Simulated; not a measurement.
Born–Oppenheimer molecular dynamics of a periodic cell of 15 atoms, Li3P4N8 (host LiPN2, host structure I-42d, one Li atom removed), cell charge -1. It goes on from the last frame of an earlier run, with new velocities.

These are results of an electronic-structure code, DFT PBE, scalar-relativistic, plane waves, PAW, not measurements. Settings: accuracy low, cutoff 420 eV, k mesh 2x2x1, fermi-dirac smearing 0.05 eV, no spin polarisation.

```json
{
  "ensemble": "NVT, Langevin thermostat",
  "time step": "1 fs",
  "steps asked": "400",
  "set temperature": "1170 K",
  "friction": "0.05 /fs",
  "seed": "624558"
}
```

First frame:

```xyz
15
Lattice="4.6208 0.0000 0.0000 0.0000 4.6208 0.0000 0.0000 0.0000 7.1892" Properties=species:S:1:pos:R:3
Li 0.571 0.728 3.120
Li 2.884 0.547 0.416
P 0.608 0.686 -0.348
P 0.489 2.958 1.451
N 1.274 1.882 0.577
N 3.910 2.315 2.211
N 2.155 1.889 4.118
N 4.080 1.496 5.935
Li 0.911 3.004 5.464
P 2.863 3.031 3.219
P 3.001 0.732 4.970
N 3.772 4.178 4.062
N 1.808 4.557 5.924
N 4.401 4.150 0.630
N 1.624 3.746 2.469
```

(1) What does the run give?

(2) What happens to the structure?

(3) How do temperature and energy run in time?

## Answers

(1) The run went to its last step.

```
steps done                                               : 400
time covered                                             : 400 fs
mean temperature over the second half                    : 1234 K
spread of the potential energy over the second half      : 31.8 meV per atom
mean potential energy of the second half above the start : 56.0 meV per atom
```

A run of 0.4 ps of so small a system gives no equilibrium averages. Limits of this set-up: coarse k mesh, low accuracy level, charged cell in a uniform background, uncorrected.

(2) Mean squared displacements from the first frame to the last, about the centre of mass: Li 0.60 Å², P 0.02 Å², N 0.03 Å². The details hang on the random start.

(3) 
```json
{"time (fs)": "0.0", "T (K)": "1092", "potential energy less start (eV)": "0.000"}
{"time (fs)": "13.0", "T (K)": "767", "potential energy less start (eV)": "0.432"}
{"time (fs)": "26.0", "T (K)": "1129", "potential energy less start (eV)": "0.458"}
{"time (fs)": "39.0", "T (K)": "911", "potential energy less start (eV)": "0.462"}
{"time (fs)": "52.0", "T (K)": "874", "potential energy less start (eV)": "1.049"}
{"time (fs)": "65.0", "T (K)": "1572", "potential energy less start (eV)": "0.571"}
{"time (fs)": "78.0", "T (K)": "894", "potential energy less start (eV)": "0.975"}
{"time (fs)": "91.0", "T (K)": "1159", "potential energy less start (eV)": "0.822"}
{"time (fs)": "104.0", "T (K)": "896", "potential energy less start (eV)": "0.611"}
{"time (fs)": "117.0", "T (K)": "1082", "potential energy less start (eV)": "0.992"}
{"time (fs)": "130.0", "T (K)": "835", "potential energy less start (eV)": "1.039"}
{"time (fs)": "143.0", "T (K)": "973", "potential energy less start (eV)": "0.324"}
{"time (fs)": "156.0", "T (K)": "1131", "potential energy less start (eV)": "0.791"}
{"time (fs)": "169.0", "T (K)": "1458", "potential energy less start (eV)": "0.539"}
{"time (fs)": "182.0", "T (K)": "1216", "potential energy less start (eV)": "1.294"}
{"time (fs)": "195.0", "T (K)": "1030", "potential energy less start (eV)": "1.244"}
{"time (fs)": "208.0", "T (K)": "809", "potential energy less start (eV)": "1.040"}
{"time (fs)": "221.0", "T (K)": "1402", "potential energy less start (eV)": "0.237"}
{"time (fs)": "234.0", "T (K)": "1175", "potential energy less start (eV)": "1.251"}
{"time (fs)": "247.0", "T (K)": "1441", "potential energy less start (eV)": "1.340"}
{"time (fs)": "260.0", "T (K)": "1048", "potential energy less start (eV)": "1.687"}
{"time (fs)": "273.0", "T (K)": "1535", "potential energy less start (eV)": "0.659"}
{"time (fs)": "286.0", "T (K)": "1153", "potential energy less start (eV)": "1.202"}
{"time (fs)": "299.0", "T (K)": "1385", "potential energy less start (eV)": "1.122"}
{"time (fs)": "312.0", "T (K)": "1313", "potential energy less start (eV)": "0.349"}
{"time (fs)": "325.0", "T (K)": "741", "potential energy less start (eV)": "0.745"}
{"time (fs)": "338.0", "T (K)": "1450", "potential energy less start (eV)": "0.123"}
{"time (fs)": "351.0", "T (K)": "1469", "potential energy less start (eV)": "1.102"}
{"time (fs)": "364.0", "T (K)": "1416", "potential energy less start (eV)": "0.512"}
{"time (fs)": "377.0", "T (K)": "1667", "potential energy less start (eV)": "0.317"}
{"time (fs)": "390.0", "T (K)": "960", "potential energy less start (eV)": "0.896"}
```

The run took 11 min on 1 thread of Arm Neoverse V1, with other jobs on the host, peak memory 0.39 GiB.
